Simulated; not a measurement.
**K3Zn2Bi: one candidate structure**

Where does K3Zn2Bi go from the start given, LaAl3Pd2 type (P6/mmm, No. 191)?

Method: DFT PBE, scalar-relativistic, plane waves, PAW.

## (1) The starting structure

The structure is hexagonal, space group P6/mmm (No. 191). Conventional cell: a = 6.335 Å, b = 6.335 Å, c = 4.861 Å, α = 90.00°, β = 90.00°, γ = 120.00°. Around K (site symmetry mmm) lie 4 Zn at 3.04 Å and 4 K at 3.17 Å. Zn (site symmetry -6m2) is surrounded by 6 K at 3.04 Å and 3 Bi at 3.66 Å and 3 Zn at 3.66 Å. Bi (site symmetry 6/mmm) has 6 Zn at 3.66 Å and 12 K at 3.99 Å in its first shell of neighbours.

Coordinates:

```
K Zn Bi
1.0
     6.33524    0.00000    0.00000
    -3.16762    5.48648    0.00000
     0.00000    0.00000    4.86133
K Zn Bi
3 2 1
Direct
  0.50000 0.00000 0.50000
  0.50000 0.50000 0.50000
  0.00000 0.50000 0.50000
  0.33333 0.66667 0.00000
  0.66667 0.33333 0.00000
  0.00000 0.00000 0.00000
```

## (2) Quick check of gap, pressure and forces

Input file input.yaml:

```yaml
crystal:
  lattice:
    - [6.335235689, 0.0, 0.0]
    - [-3.1676178445, 5.4864750457, 0.0]
    - [0.0, 0.0, 4.8613342004]
  atoms:
    - { symbol: K, position: [0.5, 0.0, 0.5] }
    - { symbol: K, position: [0.5, 0.5, 0.5] }
    - { symbol: K, position: [0.0, 0.5, 0.5] }
    - { symbol: Zn, position: [0.3333333333, 0.6666666667, 0.0] }
    - { symbol: Zn, position: [0.6666666667, 0.3333333333, 0.0] }
    - { symbol: Bi, position: [0.0, 0.0, 0.0] }
basis:
  ecutwfc: 420
kpoints:
  mp_grid: { grid: [3, 3, 4] }
hamiltonian:
  xc: pbe
scf:
  occupations: { method: gaussian, width: 0.1 }
  lower_state_search: "off"
output:
  forces: true
  stress: true
  eigenvalues: true
```

Run with:

```bash
$ dft run input.yaml --threads 1 --pin off --max-ram 2560MiB --backend cpu --events-out ev --progress --plain --runs-dir out
```

The program printed (excerpt; [...] marks lines left out):

```text
[...]
SCF converged after 8 iterations
Free energy (F): -23645.281376 eV
[...]
E sigma→0 (E₀):  -23645.269346 eV
Entropy (-TS):   -0.024061 eV (-4.010 meV/atom)
Fermi energy:    7.247953 eV
[...]
--- Forces (eV/Å), atoms counted from 1 ---
  atom   1  K     -0.00000000     0.00000000     0.00000000
  atom   2  K      0.00000000    -0.00000000     0.00000000
  atom   3  K      0.00000000     0.00000000     0.00000000
  atom   4  Zn     0.00000000    -0.00000000     0.00000000
  atom   5  Zn     0.00000000     0.00000000     0.00000000
  atom   6  Bi    -0.00000000    -0.00000000     0.00000000
[...]
--- Stress (GPa, compression-positive) ---
        5.872300       0.000000       0.000000
        0.000000       5.872300       0.000000
        0.000000       0.000000       5.347860
  P = ⅓ Tr σ = 5.6975 GPa (56.975 kbar)
--- Band table (eV; the first three rows and the last of 9) ---
[...]
```

Run time: 4.3 s. Hardware: 1 thread of Arm Neoverse V2, shared host; peak memory 0.42 GiB.

Read-out: pressure 5.7 GPa, largest force 0.00 eV/Å, gap on this mesh none (metal). Stress or forces are large, so a loose relaxation on a coarse mesh comes first.

## (3) Coarse relaxation

Changes to input.yaml since step 2:

```diff
@@ -25 +25,6 @@
   eigenvalues: true
+relax:
+  adjacent_minimum: "off"
+  f_tol: 0.04
+  max_steps: 70
+  cell: { stress_tol: 0.4 }
```

Run with:

```bash
$ dft run input.yaml --threads 1 --pin off --max-ram 2560MiB --backend cpu --events-out ev --progress --plain --runs-dir out
```

The program printed:

```text
Warning: RAYON_NUM_THREADS=1 ignored (pool sized by the plan → 1); use --threads N
Engine: dft, aarch64-unknown-linux-gnu
Pseudopotentials: kind: paw
Pseudopotential: K, paw, valence charge 9, recommended cutoff 420 eV (normal), K.paw
Pseudopotential: Zn, paw, valence charge 12, recommended cutoff 420 eV (normal), Zn.paw
Pseudopotential: Bi, paw, valence charge 15, recommended cutoff 420 eV (normal), Bi.paw
Functional definition: PBE
  parameter kappa = 0.804
  parameter beta = 0.06672455060314922
  exchange = pbe_x(kappa = kappa, mu = beta*pi^2/3)
  correlation = pbe_c(beta = beta)
Crystal: 6 atoms, lattice volume = 168.971 Å³
Basis set: ecut = 420 eV, 3317 PW (Γ), exchange–correlation on 90×90×72 points (8 copies of the dense FFT grid, shifted against one another)
Bands: 40, of which v1, the nominal top of the filled ones, is band 33 counted from 1 (32 counted from 0)
Symmetry: 24 space group operations
Space group: P6/mmm (ITA 191), of the structure as read, at distance tolerance 5.5e-5 Å
k-points: 9 of 36
Non-local potential: K, projectors of the file, l = 0: 3, l = 1: 2, l = 2: 2
Non-local potential: Zn, projectors of the file, l = 0: 2, l = 1: 2, l = 2: 3, l = 3: 1
Non-local potential: Bi, projectors of the file, l = 0: 2, l = 1: 2, l = 2: 2, l = 3: 2
PAW form: soft (Blöchl's): semilocal exchange-correlation on the pseudo side does not see the compensation charge
PAW one-centre angular grid: K, 110 points (default); XC on 64 Gauss nodes
PAW one-centre angular grid: Zn, 590 points (default); XC on 64 Gauss nodes
PAW one-centre angular grid: Bi, 590 points (default); XC on 64 Gauss nodes
Initial density: superposition of atomic densities (neutral atoms: chi_scale 0, normalization atom), corrected by the library's trained network
Initial wavefunctions: pseudopotential atomic-orbital guess
Functional: x = pbe(κ = 0.804, μ = 0.2195149727645171), c = pbe(β = 0.06672455060314922)
SCF iter   1: F=—  HF=-23645.296358 eV  |F-HF|=—  |Δ(HF+E_count)|=         —  Δρ=4.03e-3  dr2=7.05e-2  ethr=1.77e-3  ⟨swp⟩=8.8  Hψ=1766  notcnv=0
preconditioner: auto → Kerker (q_TF=auto, 2.333 Å⁻¹)  [metal: Δε(μ)=0.083 eV  Ē_g=13.506 eV  σ=0.100 eV  W_gap=0.43  n_scr=32 (ndim 8)  ℏωp=22.1 eV  f_vac=0.000  D(μ)=4.89/eV (n_scr^D=26)]
SCF iter   2: F=—  HF=-23645.286920 eV  |F-HF|=—  |Δ(HF+E_count)|=   9.44e-3  Δρ=2.50e-3  dr2=2.57e-2  ethr=1.07e-4  ⟨swp⟩=1.0  Hψ=432  notcnv=0
SCF iter   3: F=—  HF=-23645.281728 eV  |F-HF|=—  |Δ(HF+E_count)|=   5.19e-3  Δρ=7.36e-4  dr2=1.66e-3  ethr=3.90e-5  ⟨swp⟩=2.0  Hψ=459  notcnv=0  defer=1
SCF iter   4: F=—  HF=-23645.281556 eV  |F-HF|=—  |Δ(HF+E_count)|=   1.72e-4  Δρ=4.96e-4  dr2=5.08e-4  ethr=2.52e-6  ⟨swp⟩=2.0  Hψ=483  notcnv=0  defer=1
SCF iter   5: F=—  HF=-23645.281415 eV  |F-HF|=—  |Δ(HF+E_count)|=   1.42e-4  Δρ=2.27e-4  dr2=1.40e-4  ethr=7.70e-7  ⟨swp⟩=2.0  Hψ=483  notcnv=0  defer=1
SCF iter   6: F=—  HF=-23645.281398 eV  |F-HF|=—  |Δ(HF+E_count)|=   1.63e-5  Δρ=5.28e-5  dr2=1.02e-5  ethr=2.13e-7  ⟨swp⟩=2.0  Hψ=494  notcnv=0  defer=1
SCF iter   7: F=—  HF=-23645.281376 eV  |F-HF|=—  |Δ(HF+E_count)|=   2.20e-5  Δρ=1.33e-5  dr2=6.82e-7  ethr=1.54e-8  ⟨swp⟩=2.0  Hψ=495  notcnv=0  defer=1
SCF iter   8: F=-23645.281376 eV  HF=-23645.281376 eV  |F-HF|=1.56e-8  |Δ(HF+E_count)|=   8.47e-8  Δρ=4.26e-6  dr2=6.95e-8  ethr=1.52e-10  ⟨swp⟩=10.7  Hψ=1780  notcnv=0
SCF 1 converged in 8 iterations: F = -23645.281376 eV  dr2 = 6.95e-8
relax step   1: F+E_penalty+E_count = -23645.28137629 eV  Δ(F+E_penalty+E_count) = +0.000e0 eV  max|allowed force component| = 6.939e-18 eV/Å  Δτ_max = 0.0000 Å  P = +5.697 GPa  Ω = 168.971 Å³  (8 SCF iters, dr2 threshold 1.00e-7 eV, accepted)
Crystal: 6 atoms, lattice volume = 192.689 Å³
Basis set: ecut = 420 eV, 3773 PW (Γ), exchange–correlation on 90×90×72 points (8 copies of the dense FFT grid, shifted against one another)
Initial density: handed on by an earlier stage of this run
Initial wavefunctions: those handed on with the density
iter 1 solved again at ethr=2.90e-4 eV; its pass at ethr=3.10e-3 eV (dr2=1.91e-1 eV) is discarded
SCF iter   1: F=—  HF=-23645.921603 eV  |F-HF|=—  |Δ(HF+E_count)|=         —  Δρ=5.61e-3  dr2=1.95e-1  ethr=2.90e-4  ⟨swp⟩=1.0  Hψ=2105  notcnv=0
preconditioner: auto → Kerker (q_TF=auto, 2.282 Å⁻¹)  [metal: Δε(μ)=0.100 eV  Ē_g=11.241 eV  σ=0.100 eV  W_gap=0.48  n_scr=44 (ndim 8)  ℏωp=18.9 eV  f_vac=0.000  D(μ)=3.66/eV (n_scr^D=20)]
SCF iter   2: F=—  HF=-23645.888467 eV  |F-HF|=—  |Δ(HF+E_count)|=   3.31e-2  Δρ=2.51e-3  dr2=5.73e-2  ethr=2.90e-4  ⟨swp⟩=2.4  Hψ=441  notcnv=0
preconditioner: auto → Resta (q_TF=auto, 2.282 Å⁻¹)  ε∞=3.9  [insulator: Δε(μ)=0.119 eV  Ē_g=11.186 eV  σ=0.100 eV  W_gap=0.55  n_scr=44 (ndim 8)  ℏωp=18.9 eV  f_vac=0.000  D(μ)=3.60/eV (n_scr^D=20)  ε∞_Penn≈3.9]
SCF iter   3: F=—  HF=-23645.881125 eV  |F-HF|=—  |Δ(HF+E_count)|=   7.34e-3  Δρ=2.69e-3  dr2=1.71e-2  ethr=8.68e-5  ⟨swp⟩=2.0  Hψ=524  notcnv=0
SCF iter   4: F=—  HF=-23645.875183 eV  |F-HF|=—  |Δ(HF+E_count)|=   5.94e-3  Δρ=5.47e-4  dr2=7.44e-4  ethr=2.60e-5  ⟨swp⟩=2.0  Hψ=540  notcnv=0
SCF iter   5: F=—  HF=-23645.875091 eV  |F-HF|=—  |Δ(HF+E_count)|=   9.20e-5  Δρ=2.00e-4  dr2=1.40e-4  ethr=1.13e-6  ⟨swp⟩=2.0  Hψ=526  notcnv=0
SCF iter   6: F=—  HF=-23645.875043 eV  |F-HF|=—  |Δ(HF+E_count)|=   4.81e-5  Δρ=5.66e-5  dr2=1.65e-5  ethr=2.12e-7  ⟨swp⟩=2.0  Hψ=483  notcnv=0
SCF iter   7: F=—  HF=-23645.875044 eV  |F-HF|=—  |Δ(HF+E_count)|=   7.36e-7  Δρ=1.68e-5  dr2=6.84e-7  ethr=2.51e-8  ⟨swp⟩=2.0  Hψ=443  notcnv=0
SCF iter   8: F=-23645.875044 eV  HF=-23645.875044 eV  |F-HF|=5.71e-8  |Δ(HF+E_count)|=   2.52e-7  Δρ=3.75e-6  dr2=7.36e-8  ethr=9.09e-10  ⟨swp⟩=10.8  Hψ=1945  notcnv=0
SCF 2 converged in 8 iterations: F = -23645.875044 eV  dr2 = 7.36e-8
relax step   2: F+E_penalty+E_count = -23645.87504384 eV  Δ(F+E_penalty+E_count) = -5.937e-1 eV  max|allowed force component| = 3.624e-17 eV/Å  Δτ_max = 0.0000 Å  P = +2.579 GPa  Ω = 192.689 Å³  energy of the carried Pulay correction = -2.754e-3 eV  (8 SCF iters, dr2 threshold 6.00e-7 eV, accepted)
Crystal: 6 atoms, lattice volume = 212.405 Å³
Basis set: ecut = 420 eV, 4151 PW (Γ), exchange–correlation on 90×90×72 points (8 copies of the dense FFT grid, shifted against one another)
iter 1 solved again at ethr=9.20e-5 eV; its pass at ethr=3.10e-3 eV (dr2=6.07e-2 eV) is discarded
SCF iter   1: F=—  HF=-23646.156300 eV  |F-HF|=—  |Δ(HF+E_count)|=         —  Δρ=3.31e-3  dr2=6.04e-2  ethr=9.20e-5  ⟨swp⟩=1.2  Hψ=2175  notcnv=0
preconditioner: auto → Kerker (q_TF=auto, 2.245 Å⁻¹)  [metal: Δε(μ)=0.151 eV  Ē_g=11.089 eV  σ=0.100 eV  W_gap=0.50  n_scr=44 (ndim 8)  ℏωp=18.0 eV  f_vac=0.000  D(μ)=1.78/eV (n_scr^D=6)]
SCF iter   2: F=—  HF=-23646.146151 eV  |F-HF|=—  |Δ(HF+E_count)|=   1.01e-2  Δρ=1.46e-3  dr2=1.39e-2  ethr=9.15e-5  ⟨swp⟩=2.1  Hψ=412  notcnv=0
preconditioner: auto → Resta (q_TF=auto, 2.245 Å⁻¹)  ε∞=3.7  [insulator: Δε(μ)=0.170 eV  Ē_g=11.058 eV  σ=0.100 eV  W_gap=0.58  n_scr=44 (ndim 8)  ℏωp=18.0 eV  f_vac=0.000  D(μ)=2.00/eV (n_scr^D=8)  ε∞_Penn≈3.7]
SCF iter   3: F=—  HF=-23646.144284 eV  |F-HF|=—  |Δ(HF+E_count)|=   1.87e-3  Δρ=1.28e-3  dr2=2.76e-3  ethr=2.10e-5  ⟨swp⟩=2.1  Hψ=501  notcnv=0
SCF iter   4: F=—  HF=-23646.142804 eV  |F-HF|=—  |Δ(HF+E_count)|=   1.48e-3  Δρ=2.78e-4  dr2=1.57e-4  ethr=4.19e-6  ⟨swp⟩=2.2  Hψ=636  notcnv=0
SCF iter   5: F=—  HF=-23646.142928 eV  |F-HF|=—  |Δ(HF+E_count)|=   1.25e-4  Δρ=1.84e-4  dr2=5.00e-5  ethr=2.38e-7  ⟨swp⟩=2.1  Hψ=630  notcnv=0
SCF iter   6: F=—  HF=-23646.142936 eV  |F-HF|=—  |Δ(HF+E_count)|=   7.75e-6  Δρ=3.75e-5  dr2=2.62e-6  ethr=7.58e-8  ⟨swp⟩=2.0  Hψ=491  notcnv=0
SCF iter   7: F=-23646.142937 eV  HF=-23646.142937 eV  |F-HF|=4.36e-8  |Δ(HF+E_count)|=   1.10e-6  Δρ=7.48e-6  dr2=2.02e-7  ethr=9.09e-10  ⟨swp⟩=9.6  Hψ=1893  notcnv=0
SCF 3 converged in 7 iterations: F = -23646.142937 eV  dr2 = 2.02e-7
relax step   3: F+E_penalty+E_count = -23646.14293699 eV  Δ(F+E_penalty+E_count) = -2.679e-1 eV  max|allowed force component| = 5.551e-17 eV/Å  Δτ_max = 0.0000 Å  P = +1.070 GPa  Ω = 212.405 Å³  energy of the carried Pulay correction = -4.824e-3 eV  (7 SCF iters, dr2 threshold 6.00e-7 eV, accepted)
[... 12 lines left out ...]
relax step   4: F+E_penalty+E_count = -23646.22631084 eV  Δ(F+E_penalty+E_count) = -8.337e-2 eV  max|allowed force component| = 1.156e-17 eV/Å  Δτ_max = 0.0000 Å  P = -0.061 GPa  Ω = 229.715 Å³  energy of the carried Pulay correction = -6.504e-3 eV  (7 SCF iters, dr2 threshold 6.00e-7 eV, accepted)
[... 14 lines left out ...]
relax step   5: F+E_penalty+E_count = -23646.27199673 eV  Δ(F+E_penalty+E_count) = -4.569e-2 eV  max|allowed force component| = 1.773e-17 eV/Å  Δτ_max = 0.0000 Å  P = +0.344 GPa  Ω = 229.715 Å³  stress off target by 5.00e-1 GPa  SCF on the basis re-selected at this cell (its energy is not comparable with the rows above)  (9 SCF iters)
[... 12 lines left out ...]
relax step   6: F+E_penalty+E_count = -23646.28643230 eV  Δ(F+E_penalty+E_count) = -1.444e-2 eV  max|allowed force component| = 3.893e-17 eV/Å  Δτ_max = 0.0000 Å  P = +0.140 GPa  Ω = 235.509 Å³  energy of the carried Pulay correction = -5.228e-4 eV  (6 SCF iters, dr2 threshold 6.00e-7 eV, accepted)
iter 1 solved again at ethr=6.71e-6 eV; its pass at ethr=3.10e-3 eV (dr2=4.43e-3 eV) is discarded
SCF iter   1: F=—  HF=-23646.284313 eV  |F-HF|=—  |Δ(HF+E_count)|=         —  Δρ=2.03e-4  dr2=3.35e-6  ethr=6.71e-6  ⟨swp⟩=2.4  Hψ=2260  notcnv=0
eigensolver tolerance schedule: the retry pair's looser diagonalisation over-reported the residual by 1321.27 of it (diagonalisation noise at an unbounded share of the residual, at the tolerance the schedule requests for it); recorded, not acted on — ethr = c·dr2/N_el stays at c = 1.0e-1
preconditioner: auto → Resta (q_TF=auto, 2.207 Å⁻¹)  ε∞=3.5  [insulator: Δε(μ)=0.167 eV  Ē_g=10.919 eV  σ=0.100 eV  W_gap=0.69  n_scr=44 (ndim 8)  ℏωp=17.1 eV  f_vac=0.000  D(μ)=2.47/eV (n_scr^D=8)  ε∞_Penn≈3.5]
SCF iter   2: F=—  HF=-23646.286271 eV  |F-HF|=—  |Δ(HF+E_count)|=   1.96e-3  Δρ=1.05e-4  dr2=2.05e-6  ethr=5.08e-9  ⟨swp⟩=2.8  Hψ=748  notcnv=0
SCF iter   3: F=—  HF=-23646.286761 eV  |F-HF|=—  |Δ(HF+E_count)|=   4.90e-4  Δρ=4.63e-5  dr2=2.37e-7  ethr=3.11e-9  ⟨swp⟩=2.0  Hψ=496  notcnv=0
SCF iter   4: F=—  HF=-23646.286887 eV  |F-HF|=—  |Δ(HF+E_count)|=   1.25e-4  Δρ=3.55e-6  dr2=6.56e-8  ethr=3.59e-10  ⟨swp⟩=2.0  Hψ=579  notcnv=0
SCF iter   5: F=—  HF=-23646.286887 eV  |F-HF|=—  |Δ(HF+E_count)|=   1.93e-9  Δρ=1.93e-6  dr2=1.66e-8  ethr=9.94e-11  ⟨swp⟩=2.0  Hψ=491  notcnv=0
SCF iter   6: F=—  HF=-23646.286887 eV  |F-HF|=—  |Δ(HF+E_count)|=   4.06e-9  Δρ=1.03e-6  dr2=5.98e-9  ethr=2.51e-11  ⟨swp⟩=2.8  Hψ=510  notcnv=0
SCF iter   7: F=-23646.286887 eV  HF=-23646.286887 eV  |F-HF|=6.98e-10  |Δ(HF+E_count)|=   1.99e-9  Δρ=4.21e-7  dr2=1.55e-9  ethr=5.82e-12  ⟨swp⟩=5.8  Hψ=1316  notcnv=0
SCF 7 converged in 7 iterations: F = -23646.286887 eV  dr2 = 1.55e-9
relax step   7: F+E_penalty+E_count = -23646.28688651 eV  Δ(F+E_penalty+E_count) = -4.542e-4 eV  max|allowed force component| = 3.855e-17 eV/Å  Δτ_max = 0.0000 Å  P = +0.137 GPa  Ω = 235.509 Å³  stress off target by 2.13e-1 GPa  SCF on the basis re-selected at this cell (its energy is not comparable with the rows above)  (7 SCF iters)
basis re-selected at this cell: Δ(F+E_penalty+E_count) = -4.542e-4 eV, ΔP = -0.002 GPa vs the last step (what re-selecting the basis moved, of the pressure what is left beyond the Pulay correction that the steps carried, after the strain that the cell walked since its last selection, with what the two solves' SCF thresholds leave and, on support functions, any second-order correction that the steps lacked; it is no measure of the basis error at this ecutwfc). This SCF's stress stands 2.13e-1 GPa from its target on what of the cell is left free (relax.cell.stress_tol is 4.00e-1 GPa) and its largest allowed force component is 3.85e-17 eV/Å (relax.f_tol is 4.00e-2 eV/Å): within both
SCF converged after 7 iterations
Free energy (F): -23646.286887 eV
Harris-Foulkes:  -23646.286887 eV  (|F-HF|=6.98e-10)
Internal energy: -23646.274502 eV  (E = F + TS)
E sigma→0 (E₀):  -23646.280694 eV
Entropy (-TS):   -0.012385 eV (-2.064 meV/atom)
Fermi energy:    4.242986 eV
--- Per-component energies (eV) ---
  E_band       = -576.491898
  E_kinetic    = 1321.041676
  E_local      = -7896.510992  (includes V_loc(G=0)·N_el)
  E_nonlocal   = 1819.879312
  E_hartree    = 3035.652151
  E_xc         = -825.832180
  E_vxc        = -735.049574  (∫ρ·V_xc dr)
  E_paw        = -16658.740519  (= ΣΔE_a)
  E_vpaw       = -1157.156872  (= ΣTr[D̂ρ^β])
  E_aug_tail   = -0.001160  (compensation charges beyond the density's cutoff)
  E_ewald      = -4441.762790
  E_smearing   = -0.012385  (= −TS)
  E_closure    = 0.000000  (closes the sum)
  Σ components = -23646.286887   (vs F -23646.286887, Δ=0.00e0)
--- Forces (eV/Å), atoms counted from 1 ---
  atom   1  K      0.00000000    -0.00000000     0.00000000
  atom   2  K      0.00000000     0.00000000     0.00000000
  atom   3  K      0.00000000     0.00000000     0.00000000
  atom   4  Zn    -0.00000000    -0.00000000     0.00000000
  atom   5  Zn     0.00000000     0.00000000     0.00000000
  atom   6  Bi     0.00000000     0.00000000     0.00000000
  max |Σ_I F_I| component: 1.85e-17 eV/Å
--- Stress (GPa, compression-positive) ---
        0.213446       0.000000       0.000000
       -0.000000       0.213446       0.000000
        0.000000       0.000000      -0.014614
  P = ⅓ Tr σ = 0.1374 GPa (1.374 kbar)
--- Band table (eV; the first three rows and the last of 9) ---
  k-point 0: bands = ["-27.2422", "-27.1976", "-27.1976", "-17.6297", "-17.6111", "-17.6111", "-17.5391", "-17.5391", "-11.1240", "-10.8238", "-10.8238", "-10.7354", "-10.6650", "-10.6650", "-10.5955", "-10.5955", "-10.5612", "-5.2123", "-2.9890", "-2.9532", "-2.9532", "-2.9521", "-2.9398", "-2.9398", "-2.8928", "-2.8928", "-2.8780", "-2.8780", "-0.0956", "1.4976", "3.5761", "3.5761", "4.4016", "4.4016", "4.7979", "5.4199", "6.1431", "6.7640", "6.8720", "8.2595"]
  k-point 1: bands = ["-27.2418", "-27.1974", "-27.1974", "-17.6286", "-17.6114", "-17.6114", "-17.5391", "-17.5391", "-11.1177", "-10.8229", "-10.8229", "-10.7557", "-10.6751", "-10.6751", "-10.5950", "-10.5950", "-10.5606", "-5.1594", "-2.9750", "-2.9543", "-2.9517", "-2.9517", "-2.9455", "-2.9455", "-2.8888", "-2.8888", "-2.8794", "-2.8794", "0.2405", "1.3496", "3.4422", "3.6280", "3.6280", "4.8248", "4.8248", "4.8926", "5.5181", "7.8727", "7.8727", "7.9880"]
  k-point 2: bands = ["-27.2414", "-27.1971", "-27.1971", "-17.6275", "-17.6116", "-17.6116", "-17.5391", "-17.5391", "-11.1114", "-10.8219", "-10.8219", "-10.7758", "-10.6851", "-10.6851", "-10.5944", "-10.5944", "-10.5600", "-5.1047", "-2.9626", "-2.9626", "-2.9614", "-2.9567", "-2.9377", "-2.9377", "-2.8857", "-2.8857", "-2.8809", "-2.8809", "0.7402", "1.2135", "2.5460", "3.6806", "3.6806", "4.0323", "5.4681", "5.4681", "5.5999", "7.3914", "7.3914", "7.7402"]
  k-point 8: bands = ["-27.2193", "-27.2193", "-27.1971", "-17.6275", "-17.6116", "-17.6116", "-17.5391", "-17.5391", "-10.9170", "-10.9170", "-10.7304", "-10.7304", "-10.7300", "-10.6907", "-10.6856", "-10.6335", "-10.6335", "-5.1017", "-2.9618", "-2.9611", "-2.9611", "-2.9507", "-2.9507", "-2.9383", "-2.8957", "-2.8812", "-2.8812", "-2.8652", "0.8064", "0.8064", "3.2368", "4.1092", "4.1092", "4.1469", "4.1469", "5.0824", "7.0901", "7.0901", "7.3241", "7.3241"]
--- Relaxed structure (5 steps of the walk, 5 accepted, 2 SCFs on fresh bases) ---
  F+E_penalty+E_count = -23646.28688651 eV   max|allowed force component| = 3.855e-17 eV/Å   (the final SCF, on the basis selected at the relaxed cell)
  cell:  # Å, volume = 235.5089 Å³
    - [7.368838270804218, 0.0, 0.0]
    - [-3.684419135402109, 6.381601138895448, 0.0]
    - [0.0, 0.0, 5.008165016521447]
  atoms:
    - { symbol: K, position: [0.5000000000000001, 2.6315233744757354e-34, 0.5] }
    - { symbol: K, position: [0.5, 0.5, 0.5] }
    - { symbol: K, position: [-5.551115123125783e-17, 0.5, 0.5] }
    - { symbol: Zn, position: [0.33333333333333326, 0.6666666666666666, 0.0] }
    - { symbol: Zn, position: [0.6666666666666669, 0.3333333333333333, 0.0] }
    - { symbol: Bi, position: [-1.403106890717342e-34, -3.7419067900141317e-35, 0.0] }
```

It took 39 s on 1 thread of Arm Neoverse V2, shared host; peak memory 0.48 GiB.

Step by step:

| step | energy from step 1 (eV/cell) | largest force component (eV/Å) | pressure (GPa) | volume (Å³) |
| --- | --- | --- | --- | --- |
| 1 | 0.0000 | 0.0000 | 5.70 | 168.97 |
| 2 | -0.5937 | 0.0000 | 2.58 | 192.69 |
| 3 | -0.8616 | 0.0000 | 1.07 | 212.41 |
| 4 | -0.9449 | 0.0000 | -0.06 | 229.72 |
| 5 | -0.9906 | 0.0000 | 0.34 | 229.72 |
| 6 | -1.0051 | 0.0000 | 0.14 | 235.51 |
| 7 | -1.0055 | 0.0000 | 0.14 | 235.51 |

Step 1 is the start. Steps 5, 7 each repeat the geometry before them on a plane-wave basis chosen anew, so the energy can jump there without any move.

|  | before | after | change |
| --- | --- | --- | --- |
| a (Å) | 6.335 | 7.369 | +16.3 % |
| b (Å) | 6.335 | 7.369 | +16.3 % |
| c (Å) | 4.861 | 5.008 | +3.0 % |
| volume (Å³/atom) | 28.16 | 39.25 | +39.4 % |
| shortest distance (Å) | 3.042 | 3.286 | +8.0 % |
| space group (0.01 Å) | P6/mmm | P6/mmm | same |

Forces and stress were held to the start's 24 operations: a distortion of lower symmetry was not tested.

(Part 1 of 2 ends here.)
